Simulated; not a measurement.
# Tl2Ag: one candidate structure, part 2 of 2

Aim: relax Tl2Ag from this start, AlB2 type (P6/mmm, No. 191), and see where it ends.

DFT PBE, scalar-relativistic, plane waves, PAW. The steps go on from the part before.

### Step 4. Coarse relaxation

Input file input.yaml:

```yaml
crystal:
  lattice:
    - [5.5751209652, 0.0, 0.0]
    - [-2.7875604826, 4.828196385, 0.0]
    - [0.0, 0.0, 3.0514463064]
  atoms:
    - { symbol: Tl, position: [0.3333333333, 0.6666666667, 0.5] }
    - { symbol: Tl, position: [0.6666666667, 0.3333333333, 0.5] }
    - { symbol: Ag, position: [0.0, 0.0, 0.0] }
basis:
  ecutwfc: 420
kpoints:
  mp_grid: { grid: [6, 6, 6] }
hamiltonian:
  xc: pbe
scf:
  occupations: { method: gaussian, width: 0.1 }
  lower_state_search: "off"
output:
  forces: true
  stress: true
  eigenvalues: true
relax:
  adjacent_minimum: "off"
  f_tol: 0.04
  max_steps: 70
  cell: { stress_tol: 0.4 }
```

The run is started by

```console
$ dft run input.yaml --threads 1 --pin off --max-ram 2560MiB --backend cpu --events-out ev --progress --plain --runs-dir out
```

What it wrote, shortened:

```text
Warning: RAYON_NUM_THREADS=1 ignored (pool sized by the plan → 1); use --threads N
[...]
Pseudopotentials: kind: paw
Pseudopotential: Tl, paw, valence charge 13, recommended cutoff 420 eV (normal), Tl.paw
Pseudopotential: Ag, paw, valence charge 19, recommended cutoff 420 eV (normal), Ag.paw
Functional definition: PBE
[...]
Crystal: 3 atoms, lattice volume = 82.138 Å³
Basis set: ecut = 420 eV, 1583 PW (Γ), exchange–correlation on 80×80×48 points (8 copies of the dense FFT grid, shifted against one another)
Bands: 27, of which v1, the nominal top of the filled ones, is band 23 counted from 1 (22 counted from 0)
Symmetry: 24 space group operations
Space group: P6/mmm (ITA 191), of the structure as read, at distance tolerance 4.3e-5 Å
k-points: 28 of 216
[...]
SCF iter   1: F=—  HF=-30478.174043 eV  |F-HF|=—  |Δ(HF+E_count)|=         —  Δρ=2.02e-3  dr2=1.38e-2  ethr=1.77e-3  ⟨swp⟩=6.1  Hψ=2904  notcnv=0
[...]
  atom   1  Tl     0.00000000    -0.00000000     0.00000000
  atom   2  Tl     0.00000000     0.00000000     0.00000000
  atom   3  Ag     0.00000000     0.00000000     0.00000000
[...]
--- Stress (GPa, compression-positive) ---
        0.200455       0.000000       0.000000
       -0.000000       0.200455       0.000000
        0.000000       0.000000       0.371657
  P = ⅓ Tr σ = 0.2575 GPa (2.575 kbar)
--- Band table (eV; the first three rows and the last of 28) ---
[... band rows left out ...]
[...]
--- Relaxed structure (1 steps of the walk, 1 accepted, 1 SCFs on fresh bases) ---
  F+E_penalty+E_count = -30478.17222680 eV   max|allowed force component| = 7.401e-17 eV/Å   (the final SCF, on the basis selected at the relaxed cell)
  cell:  # Å, volume = 82.1382 Å³
    - [5.575120965180128, 0.0, 0.0]
    - [-2.787560482590064, 4.828196385017209, 0.0]
    - [0.0, 0.0, 3.0514463064]
  atoms:
    - { symbol: Tl, position: [0.33333333333333337, 0.6666666666666667, 0.5000000000000001] }
    - { symbol: Tl, position: [0.6666666666666667, 0.33333333333333337, 0.5000000000000001] }
    - { symbol: Ag, position: [0.0, 0.0, 0.0] }
```

Wall time 6 s (1 thread of Arm Neoverse V2, shared host); peak memory 0.37 GiB.

Relaxation path:

```csv
step,E - E(step 1) (eV/cell),largest force component (eV/Å),pressure (GPa),volume (Å³)
1,0.0000,0.0000,0.26,82.14
2,0.0000,0.0000,0.26,82.14
```

Step 1 is the start. Step 2 repeats the geometry before it on a plane-wave basis chosen anew for that cell, so its energy need not be comparable with the rows above.

|  | before | after | change |
| --- | --- | --- | --- |
| a (Å) | 5.575 | 5.575 | 0.0 % |
| b (Å) | 5.575 | 5.575 | 0.0 % |
| c (Å) | 3.051 | 3.051 | 0.0 % |
| volume (Å³/atom) | 27.38 | 27.38 | 0.0 % |
| shortest distance (Å) | 3.051 | 3.051 | 0.0 % |
| space group (0.01 Å) | P6/mmm | P6/mmm | same |

The run keeps the 24 symmetry operations of the start, so it could not have lowered the symmetry.

### Step 5. Relaxing cell and atoms

input.yaml: that of step 4 with these lines changed.

```diff
@@ -12,3 +12,3 @@
 kpoints:
-  mp_grid: { grid: [6, 6, 6] }
+  mp_grid: { grid: [12, 12, 16] }
 hamiltonian:
@@ -17,3 +17,2 @@
   occupations: { method: gaussian, width: 0.1 }
-  lower_state_search: "off"
 output:
@@ -24,4 +23,4 @@
   adjacent_minimum: "off"
-  f_tol: 0.04
-  max_steps: 70
-  cell: { stress_tol: 0.4 }
+  f_tol: 0.01
+  max_steps: 80
+  cell: { stress_tol: 0.05 }
```

The run is started by

```console
$ dft run input.yaml --threads 1 --pin off --max-ram 2560MiB --backend cpu --events-out ev --progress --plain --runs-dir out
```

What it wrote:

```text
Warning: RAYON_NUM_THREADS=1 ignored (pool sized by the plan → 1); use --threads N
[... 9 set-up lines as earlier in the session ...]
Crystal: 3 atoms, lattice volume = 82.138 Å³
Basis set: ecut = 420 eV, 1583 PW (Γ), exchange–correlation on 80×80×48 points (8 copies of the dense FFT grid, shifted against one another)
Bands: 27, of which v1, the nominal top of the filled ones, is band 23 counted from 1 (22 counted from 0)
[... 2 set-up lines as earlier in the session ...]
k-points: 171 of 2304
[... 8 set-up lines as earlier in the session ...]
SCF iter   1: F=—  HF=-30478.198669 eV  |F-HF|=—  |Δ(HF+E_count)|=         —  Δρ=1.37e-3  dr2=5.79e-3  ethr=1.77e-3  ⟨swp⟩=6.0  Hψ=17707  notcnv=0
preconditioner: auto → Kerker (q_TF=auto, 2.468 Å⁻¹)  [metal: Δε(μ)=0.005 eV  Ē_g=11.333 eV  σ=0.100 eV  W_gap=0.03  n_scr=26 (ndim 8)  ℏωp=24.9 eV  f_vac=0.000  D(μ)=1.38/eV (n_scr^D=6)]
SCF iter   2: F=—  HF=-30478.199939 eV  |F-HF|=—  |Δ(HF+E_count)|=   1.27e-3  Δρ=8.95e-4  dr2=2.53e-3  ethr=1.29e-5  ⟨swp⟩=2.1  Hψ=7615  notcnv=0
SCF iter   3: F=—  HF=-30478.199321 eV  |F-HF|=—  |Δ(HF+E_count)|=   6.18e-4  Δρ=3.48e-4  dr2=2.48e-4  ethr=5.63e-6  ⟨swp⟩=2.3  Hψ=5764  notcnv=0
SCF iter   4: F=—  HF=-30478.199255 eV  |F-HF|=—  |Δ(HF+E_count)|=   6.60e-5  Δρ=1.08e-4  dr2=8.98e-6  ethr=5.52e-7  ⟨swp⟩=2.0  Hψ=5831  notcnv=0
SCF iter   5: F=—  HF=-30478.199251 eV  |F-HF|=—  |Δ(HF+E_count)|=   3.74e-6  Δρ=3.35e-5  dr2=8.09e-7  ethr=2.00e-8  ⟨swp⟩=2.1  Hψ=6202  notcnv=0
SCF iter   6: F=-30478.199252 eV  HF=-30478.199252 eV  |F-HF|=1.13e-8  |Δ(HF+E_count)|=   6.31e-7  Δρ=7.40e-6  dr2=4.80e-8  ethr=2.22e-10  ⟨swp⟩=6.8  Hψ=20172  notcnv=0
SCF 1 converged in 6 iterations: F = -30478.199252 eV  dr2 = 4.80e-8
relax step   1: F+E_penalty+E_count = -30478.19925186 eV  Δ(F+E_penalty+E_count) = +0.000e0 eV  max|allowed force component| = 9.869e-17 eV/Å  Δτ_max = 0.0000 Å  P = +0.006 GPa  Ω = 82.138 Å³  (6 SCF iters, dr2 threshold 1.00e-7 eV, accepted)
Crystal: 3 atoms, lattice volume = 81.986 Å³
Basis set: ecut = 420 eV, 1601 PW (Γ), exchange–correlation on 80×80×48 points (8 copies of the dense FFT grid, shifted against one another)
[... 2 set-up lines as earlier in the session ...]
iter 1 solved again at ethr=9.35e-7 eV; its pass at ethr=3.10e-3 eV (dr2=4.21e-4 eV) is discarded
SCF iter   1: F=—  HF=-30478.216886 eV  |F-HF|=—  |Δ(HF+E_count)|=         —  Δρ=7.32e-4  dr2=4.38e-4  ethr=9.35e-7  ⟨swp⟩=1.9  Hψ=26106  notcnv=0
preconditioner: auto → Kerker (q_TF=auto, 2.469 Å⁻¹)  [metal: Δε(μ)=0.010 eV  Ē_g=11.347 eV  σ=0.100 eV  W_gap=0.06  n_scr=26 (ndim 8)  ℏωp=24.9 eV  f_vac=0.000  D(μ)=1.69/eV (n_scr^D=6)]
SCF iter   2: F=—  HF=-30478.216862 eV  |F-HF|=—  |Δ(HF+E_count)|=   2.44e-5  Δρ=4.70e-4  dr2=1.93e-4  ethr=9.35e-7  ⟨swp⟩=1.0  Hψ=4617  notcnv=0
SCF iter   3: F=—  HF=-30478.216829 eV  |F-HF|=—  |Δ(HF+E_count)|=   3.25e-5  Δρ=1.23e-4  dr2=1.46e-5  ethr=4.29e-7  ⟨swp⟩=2.6  Hψ=8268  notcnv=0
SCF iter   4: F=—  HF=-30478.216827 eV  |F-HF|=—  |Δ(HF+E_count)|=   2.71e-6  Δρ=4.08e-5  dr2=1.23e-6  ethr=3.24e-8  ⟨swp⟩=2.1  Hψ=7769  notcnv=0
SCF iter   5: F=-30478.216826 eV  HF=-30478.216826 eV  |F-HF|=3.14e-9  |Δ(HF+E_count)|=   4.20e-8  Δρ=8.39e-6  dr2=5.48e-8  ethr=6.67e-10  ⟨swp⟩=5.2  Hψ=19337  notcnv=0
SCF 2 converged in 5 iterations: F = -30478.216826 eV  dr2 = 5.48e-8
relax step   2: F+E_penalty+E_count = -30478.21682648 eV  Δ(F+E_penalty+E_count) = -1.757e-2 eV  max|allowed force component| = 1.295e-16 eV/Å  Δτ_max = 0.0000 Å  P = -0.061 GPa  Ω = 81.986 Å³  energy of the carried Pulay correction = +5.390e-5 eV  (5 SCF iters, dr2 threshold 3.00e-7 eV, accepted)
Crystal: 3 atoms, lattice volume = 80.810 Å³
Basis set: ecut = 420 eV, 1589 PW (Γ), exchange–correlation on 80×80×48 points (8 copies of the dense FFT grid, shifted against one another)
iter 1 solved again at ethr=4.79e-6 eV; its pass at ethr=3.10e-3 eV (dr2=2.16e-3 eV) is discarded
SCF iter   1: F=—  HF=-30478.225599 eV  |F-HF|=—  |Δ(HF+E_count)|=         —  Δρ=1.43e-3  dr2=2.27e-3  ethr=4.79e-6  ⟨swp⟩=2.0  Hψ=26089  notcnv=0
preconditioner: auto → Kerker (q_TF=auto, 2.475 Å⁻¹)  [metal: Δε(μ)=0.042 eV  Ē_g=11.382 eV  σ=0.100 eV  W_gap=0.23  n_scr=26 (ndim 8)  ℏωp=25.1 eV  f_vac=0.000  D(μ)=1.32/eV (n_scr^D=6)]
SCF iter   2: F=—  HF=-30478.225301 eV  |F-HF|=—  |Δ(HF+E_count)|=   2.98e-4  Δρ=8.81e-4  dr2=8.24e-4  ethr=4.79e-6  ⟨swp⟩=1.8  Hψ=4942  notcnv=0
SCF iter   3: F=—  HF=-30478.225184 eV  |F-HF|=—  |Δ(HF+E_count)|=   1.17e-4  Δρ=4.21e-4  dr2=2.00e-4  ethr=1.83e-6  ⟨swp⟩=2.5  Hψ=7985  notcnv=0
SCF iter   4: F=—  HF=-30478.225134 eV  |F-HF|=—  |Δ(HF+E_count)|=   5.09e-5  Δρ=8.50e-5  dr2=5.05e-6  ethr=4.44e-7  ⟨swp⟩=2.0  Hψ=6048  notcnv=0
SCF iter   5: F=-30478.225133 eV  HF=-30478.225133 eV  |F-HF|=4.07e-8  |Δ(HF+E_count)|=   7.56e-8  Δρ=1.31e-5  dr2=1.16e-7  ethr=6.67e-10  ⟨swp⟩=3.7  Hψ=20779  notcnv=0
SCF 3 converged in 5 iterations: F = -30478.225133 eV  dr2 = 1.16e-7
relax step   3: F+E_penalty+E_count = -30478.22513349 eV  Δ(F+E_penalty+E_count) = -8.307e-3 eV  max|allowed force component| = 3.701e-17 eV/Å  Δτ_max = 0.0000 Å  P = +0.334 GPa  Ω = 80.810 Å³  energy of the carried Pulay correction = +4.334e-4 eV  (5 SCF iters, dr2 threshold 3.00e-7 eV, accepted)
Crystal: 3 atoms, lattice volume = 81.904 Å³
Basis set: ecut = 420 eV, 1565 PW (Γ), exchange–correlation on 80×80×48 points (8 copies of the dense FFT grid, shifted against one another)
iter 1 solved again at ethr=2.58e-6 eV; its pass at ethr=3.10e-3 eV (dr2=1.16e-3 eV) is discarded
SCF iter   1: F=—  HF=-30478.227741 eV  |F-HF|=—  |Δ(HF+E_count)|=         —  Δρ=8.76e-4  dr2=1.21e-3  ethr=2.58e-6  ⟨swp⟩=2.7  Hψ=25389  notcnv=0
preconditioner: auto → Kerker (q_TF=auto, 2.469 Å⁻¹)  [metal: Δε(μ)=0.013 eV  Ē_g=11.346 eV  σ=0.100 eV  W_gap=0.07  n_scr=26 (ndim 8)  ℏωp=25.0 eV  f_vac=0.000  D(μ)=1.24/eV (n_scr^D=6)]
SCF iter   2: F=—  HF=-30478.227510 eV  |F-HF|=—  |Δ(HF+E_count)|=   2.31e-4  Δρ=4.15e-4  dr2=2.78e-4  ethr=2.58e-6  ⟨swp⟩=2.0  Hψ=5473  notcnv=0
SCF iter   3: F=—  HF=-30478.227445 eV  |F-HF|=—  |Δ(HF+E_count)|=   6.50e-5  Δρ=1.92e-4  dr2=7.17e-5  ethr=6.18e-7  ⟨swp⟩=1.1  Hψ=4642  notcnv=0
SCF iter   4: F=—  HF=-30478.227430 eV  |F-HF|=—  |Δ(HF+E_count)|=   1.53e-5  Δρ=4.73e-5  dr2=2.25e-6  ethr=1.59e-7  ⟨swp⟩=2.0  Hψ=5532  notcnv=0
SCF iter   5: F=-30478.227430 eV  HF=-30478.227430 eV  |F-HF|=1.47e-7  |Δ(HF+E_count)|=   6.90e-8  Δρ=1.52e-5  dr2=2.49e-7  ethr=6.67e-10  ⟨swp⟩=6.1  Hψ=19701  notcnv=0
SCF 4 converged in 5 iterations: F = -30478.227430 eV  dr2 = 2.49e-7
relax step   4: F+E_penalty+E_count = -30478.22742970 eV  Δ(F+E_penalty+E_count) = -2.296e-3 eV  max|allowed force component| = 1.542e-17 eV/Å  Δτ_max = 0.0000 Å  P = -0.105 GPa  Ω = 81.904 Å³  energy of the carried Pulay correction = +8.867e-5 eV  (5 SCF iters, dr2 threshold 3.00e-7 eV, accepted)
Crystal: 3 atoms, lattice volume = 81.599 Å³
iter 1 solved again at ethr=1.44e-7 eV; its pass at ethr=3.10e-3 eV (dr2=6.47e-5 eV) is discarded
SCF iter   1: F=—  HF=-30478.227653 eV  |F-HF|=—  |Δ(HF+E_count)|=         —  Δρ=2.38e-4  dr2=9.09e-5  ethr=1.44e-7  ⟨swp⟩=2.0  Hψ=21728  notcnv=0
preconditioner: auto → Kerker (q_TF=auto, 2.471 Å⁻¹)  [metal: Δε(μ)=0.009 eV  Ē_g=11.351 eV  σ=0.100 eV  W_gap=0.05  n_scr=26 (ndim 8)  ℏωp=25.0 eV  f_vac=0.000  D(μ)=1.24/eV (n_scr^D=6)]
SCF iter   2: F=—  HF=-30478.227641 eV  |F-HF|=—  |Δ(HF+E_count)|=   1.26e-5  Δρ=9.88e-5  dr2=1.61e-5  ethr=1.44e-7  ⟨swp⟩=2.0  Hψ=5652  notcnv=0
SCF iter   3: F=—  HF=-30478.227623 eV  |F-HF|=—  |Δ(HF+E_count)|=   1.73e-5  Δρ=4.67e-5  dr2=4.43e-6  ethr=3.57e-8  ⟨swp⟩=1.2  Hψ=4649  notcnv=0
SCF iter   4: F=—  HF=-30478.227622 eV  |F-HF|=—  |Δ(HF+E_count)|=   1.11e-6  Δρ=1.45e-5  dr2=1.96e-7  ethr=9.84e-9  ⟨swp⟩=2.0  Hψ=5544  notcnv=0
SCF iter   5: F=-30478.227622 eV  HF=-30478.227622 eV  |F-HF|=1.36e-8  |Δ(HF+E_count)|=   3.63e-8  Δρ=5.26e-6  dr2=2.16e-8  ethr=8.19e-11  ⟨swp⟩=4.5  Hψ=16434  notcnv=0
SCF 5 converged in 5 iterations: F = -30478.227622 eV  dr2 = 2.16e-8
relax step   5: F+E_penalty+E_count = -30478.22762228 eV  Δ(F+E_penalty+E_count) = -1.926e-4 eV  max|allowed force component| = 1.110e-16 eV/Å  Δτ_max = 0.0000 Å  P = +0.011 GPa  Ω = 81.599 Å³  energy of the carried Pulay correction = +1.830e-4 eV  (5 SCF iters, dr2 threshold 3.68e-8 eV, accepted)
Initial wavefunctions: pseudopotential atomic-orbital guess (no wavefunctions were taken with the density)
iter 1 solved again at ethr=1.28e-8 eV; its pass at ethr=3.10e-3 eV (dr2=5.74e-6 eV) is discarded
SCF iter   1: F=—  HF=-30478.227404 eV  |F-HF|=—  |Δ(HF+E_count)|=         —  Δρ=9.00e-5  dr2=7.72e-7  ethr=1.28e-8  ⟨swp⟩=3.9  Hψ=31199  notcnv=0
preconditioner: auto → Kerker (q_TF=auto, 2.471 Å⁻¹)  [metal: Δε(μ)=0.010 eV  Ē_g=11.354 eV  σ=0.100 eV  W_gap=0.05  n_scr=26 (ndim 8)  ℏωp=25.0 eV  f_vac=0.000  D(μ)=1.24/eV (n_scr^D=6)]
SCF iter   2: F=—  HF=-30478.227410 eV  |F-HF|=—  |Δ(HF+E_count)|=   5.90e-6  Δρ=4.70e-5  dr2=2.17e-7  ethr=1.72e-9  ⟨swp⟩=2.1  Hψ=7958  notcnv=0
SCF iter   3: F=—  HF=-30478.227414 eV  |F-HF|=—  |Δ(HF+E_count)|=   3.71e-6  Δρ=2.38e-6  dr2=3.13e-9  ethr=4.83e-10  ⟨swp⟩=2.0  Hψ=7939  notcnv=0
SCF iter   4: F=—  HF=-30478.227414 eV  |F-HF|=—  |Δ(HF+E_count)|=  3.13e-10  Δρ=7.80e-7  dr2=7.56e-10  ethr=6.95e-12  ⟨swp⟩=2.0  Hψ=8118  notcnv=0
SCF iter   5: F=—  HF=-30478.227414 eV  |F-HF|=—  |Δ(HF+E_count)|=  2.15e-10  Δρ=2.28e-7  dr2=1.22e-10  ethr=1.68e-12  ⟨swp⟩=2.0  Hψ=4910  notcnv=0
SCF iter   6: F=-30478.227414 eV  HF=-30478.227414 eV  |F-HF|=3.64e-12  |Δ(HF+E_count)|=  2.18e-11  Δρ=5.97e-8  dr2=7.10e-12  ethr=1.00e-12  ⟨swp⟩=5.5  Hψ=19958  notcnv=0
SCF 6 converged in 6 iterations: F = -30478.227414 eV  dr2 = 7.10e-12
relax step   6: F+E_penalty+E_count = -30478.22741399 eV  Δ(F+E_penalty+E_count) = +2.083e-4 eV  max|allowed force component| = 8.943e-17 eV/Å  Δτ_max = 0.0000 Å  P = +0.006 GPa  Ω = 81.599 Å³  stress off target by 6.76e-3 GPa  SCF on the basis re-selected at this cell (its energy is not comparable with the rows above)  (6 SCF iters)
basis re-selected at this cell: Δ(F+E_penalty+E_count) = +2.083e-4 eV, ΔP = -0.004 GPa vs the last step (what re-selecting the basis moved, of the pressure what is left beyond the Pulay correction that the steps carried, after the strain that the cell walked since its last selection, with what the two solves' SCF thresholds leave and, on support functions, any second-order correction that the steps lacked; it is no measure of the basis error at this ecutwfc). This SCF's stress stands 6.76e-3 GPa from its target on what of the cell is left free (relax.cell.stress_tol is 5.00e-2 GPa) and its largest allowed force component is 8.94e-17 eV/Å (relax.f_tol is 1.00e-2 eV/Å): within both
SCF converged after 6 iterations
Free energy (F): -30478.227414 eV
Harris-Foulkes:  -30478.227414 eV  (|F-HF|=3.64e-12)
Internal energy: -30478.221208 eV  (E = F + TS)
E sigma→0 (E₀):  -30478.224311 eV
Entropy (-TS):   -0.006206 eV (-2.069 meV/atom)
Fermi energy:    10.603122 eV
--- Per-component energies (eV) ---
  E_band       = -335.690847
  E_kinetic    = 1194.090354
  E_local      = -4772.495718  (includes V_loc(G=0)·N_el)
  E_nonlocal   = 715.445644
  E_hartree    = 2002.012569
  E_xc         = -644.879879
  E_vxc        = -517.160207  (∫ρ·V_xc dr)
  E_paw        = -24231.840943  (= ΣΔE_a)
  E_vpaw       = -959.596531  (= ΣTr[D̂ρ^β])
  E_aug_tail   = 0.000380  (compensation charges beyond the density's cutoff)
  E_ewald      = -4740.553614
  E_smearing   = -0.006206  (= −TS)
  E_closure    = 0.000000  (closes the sum)
  Σ components = -30478.227414   (vs F -30478.227414, Δ=0.00e0)
--- Forces (eV/Å), atoms counted from 1 ---
  atom   1  Tl    -0.00000000     0.00000000     0.00000000
  atom   2  Tl     0.00000000    -0.00000000     0.00000000
  atom   3  Ag     0.00000000     0.00000000     0.00000000
  max |Σ_I F_I| component: 9.25e-18 eV/Å
--- Stress (GPa, compression-positive) ---
        0.006755      -0.000000       0.000000
       -0.000000       0.006755       0.000000
        0.000000       0.000000       0.005877
  P = ⅓ Tr σ = 0.0065 GPa (0.065 kbar)
--- Band table (eV; the first three rows and the last of 171) ---
  k-point 0: bands = ["-80.9854", "-44.4815", "-44.4815", "-44.4467", "-1.5609", "-1.3036", "-1.0697", "-1.0697", "-0.8485", "-0.8485", "-0.8009", "-0.8009", "-0.5962", "-0.5962", "1.1415", "6.0289", "6.3077", "6.3077", "6.3906", "7.0016", "7.0016", "10.6515", "10.6515", "10.7678", "11.6135", "11.6135", "17.5031"]
  k-point 1: bands = ["-80.9853", "-44.4815", "-44.4815", "-44.4477", "-1.5318", "-1.2660", "-1.0682", "-1.0682", "-0.8469", "-0.8469", "-0.8184", "-0.8184", "-0.6087", "-0.6087", "1.2025", "6.0724", "6.3254", "6.3254", "6.4393", "6.9702", "6.9702", "10.7028", "10.7028", "10.7942", "11.7022", "11.7022", "16.8063"]
  k-point 2: bands = ["-80.9852", "-44.4812", "-44.4812", "-44.4507", "-1.4503", "-1.1581", "-1.0643", "-1.0643", "-0.8674", "-0.8674", "-0.8424", "-0.8424", "-0.6440", "-0.6440", "1.3887", "6.1964", "6.3746", "6.3746", "6.5885", "6.8843", "6.8843", "10.8548", "10.8548", "10.8703", "11.9606", "11.9606", "15.4221"]
  k-point 170: bands = ["-80.9840", "-44.4794", "-44.4794", "-44.4738", "-1.3066", "-1.2756", "-1.0945", "-1.0945", "-1.0361", "-1.0361", "-0.8703", "-0.4668", "-0.4217", "-0.4217", "5.4403", "5.4403", "6.6094", "6.6094", "7.1266", "7.2732", "7.2732", "9.5523", "9.5523", "9.7443", "12.1056", "15.9877", "15.9877"]
--- Relaxed structure (5 steps of the walk, 5 accepted, 1 SCFs on fresh bases) ---
  F+E_penalty+E_count = -30478.22741399 eV   max|allowed force component| = 8.943e-17 eV/Å   (the final SCF, on the basis selected at the relaxed cell)
  cell:  # Å, volume = 81.5993 Å³
    - [5.452724956264755, -1.5438075003119604e-35, 0.0]
    - [-2.7263624781323776, 4.72219833197467, 0.0]
    - [0.0, 0.0, 3.169045632451273]
  atoms:
    - { symbol: Tl, position: [0.33333333333333337, 0.6666666666666667, 0.5] }
    - { symbol: Tl, position: [0.6666666666666667, 0.33333333333333337, 0.5] }
    - { symbol: Ag, position: [1.3298956870763016e-34, -2.6371207463870974e-34, 0.0] }
```

Wall time 99 s (1 thread of Arm Neoverse V2, shared host); peak memory 0.56 GiB.

The steps of the relaxation:

| step | E - E(step 1) (eV/cell) | largest force component (eV/Å) | pressure (GPa) | volume (Å³) |
| --- | --- | --- | --- | --- |
| 1 | 0.0000 | 0.0000 | 0.01 | 82.14 |
| 2 | -0.0176 | 0.0000 | -0.06 | 81.99 |
| 3 | -0.0259 | 0.0000 | 0.33 | 80.81 |
| 4 | -0.0282 | 0.0000 | -0.11 | 81.90 |
| 5 | -0.0284 | 0.0000 | 0.01 | 81.60 |
| 6 | -0.0282 | 0.0000 | 0.01 | 81.60 |

Step 1 is the start. Step 6 repeats the geometry before it on a plane-wave basis chosen anew for that cell, so its energy need not be comparable with the rows above.

|  | before | after | change |
| --- | --- | --- | --- |
| a (Å) | 5.575 | 5.453 | -2.2 % |
| b (Å) | 5.575 | 5.453 | -2.2 % |
| c (Å) | 3.051 | 3.169 | +3.9 % |
| volume (Å³/atom) | 27.38 | 27.20 | -0.7 % |
| shortest distance (Å) | 3.051 | 3.148 | +3.2 % |
| space group (0.01 Å) | P6/mmm | P6/mmm | same |

The run keeps the 24 symmetry operations of the start, so it could not have lowered the symmetry.

### Step 6. Results

The summary covers parts 1 to 2. Changes of volume or cell count from the first structure of part 1.

Formation energies count from the elements, computed with the same settings in runs not shown here.

| quantity | value |
| --- | --- |
| cell | a = 5.453 Å, b = 5.453 Å, c = 3.169 Å, α = 90.00°, β = 90.00°, γ = 120.00° |
| space group | P6/mmm (No. 191) |
| volume | 27.20 Å³/atom |
| gap on the mesh | none (metal) |
| formation energy from the elements | +0.210 eV/atom |

In words: The space group stayed P6/mmm, and from the first guess the volume went from 24.29 to 27.20 Å³/atom. The formation energy of +0.21 eV/atom is positive, so the elements lie lower than this structure; another structure of the compound can lie lower. Spin-orbit coupling is left out for Tl.
